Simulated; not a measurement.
# SnSe2: the cost of one run

Computed with an electronic-structure code (DFT PBE, scalar-relativistic, plane waves, PAW, unless a step's input says otherwise).

### 1 The system as given

The structure is trigonal, space group P-3m1 (No. 164). The conventional cell has a = 3.869 Å, b = 3.869 Å, c = 29.937 Å, α = 90.00°, β = 90.00°, γ = 120.00°. Sn (site symmetry -3m) has 6 Se at 2.74 Å as nearest neighbours. Around Se (site symmetry 3m) lie 3 Sn at 2.74 Å.

Structure file:

```
Sn Se
1.0
     3.86863    0.00000    0.00000
    -1.93431    3.35033    0.00000
     0.00000    0.00000   29.93700
Sn Se
1 2
Direct
  0.00000 0.00000 0.30063
  0.66667 0.33333 0.35393
  0.33333 0.66667 0.24733
```

The start is the relaxed end of an invented cell (made as: species swapped into a sheet of the SnSe2 type), taken up again for a closer look.

It is a sheet, periodic along a and b, with vacuum along c; volumes and pressures of the box carry no meaning, and space groups named for it are those of the box.

### 2 Probe: one point on a coarse mesh

The input, input.yaml:

```yaml
crystal:
  lattice:
    - [3.868627, 0.0, 0.0]
    - [-1.934313, 3.350329, 0.0]
    - [0.0, 0.0, 29.937]
  atoms:
    - { symbol: Sn, position: [0.0, 0.0, 0.300631] }
    - { symbol: Se, position: [0.666667, 0.333333, 0.353932] }
    - { symbol: Se, position: [0.333333, 0.666667, 0.24733] }
  periodic: [true, true, false]
basis:
  ecutwfc: 420
kpoints:
  mp_grid: { grid: [6, 6, 1] }
hamiltonian:
  xc: pbe
scf:
  occupations: { method: gaussian, width: 0.1 }
  lower_state_search: "off"
output:
  forces: true
  stress: true
  eigenvalues: true
```

Run with:

```sh
$ dft run input.yaml --threads 1 --pin off --max-ram 3072MiB --backend cpu --events-out ev --progress --plain --runs-dir out
```

What time and memory should one allow on 1 thread of AMD EPYC 9R45 (Zen 5), shared host?

About 2.7 s, with a peak of 0.57 GiB.
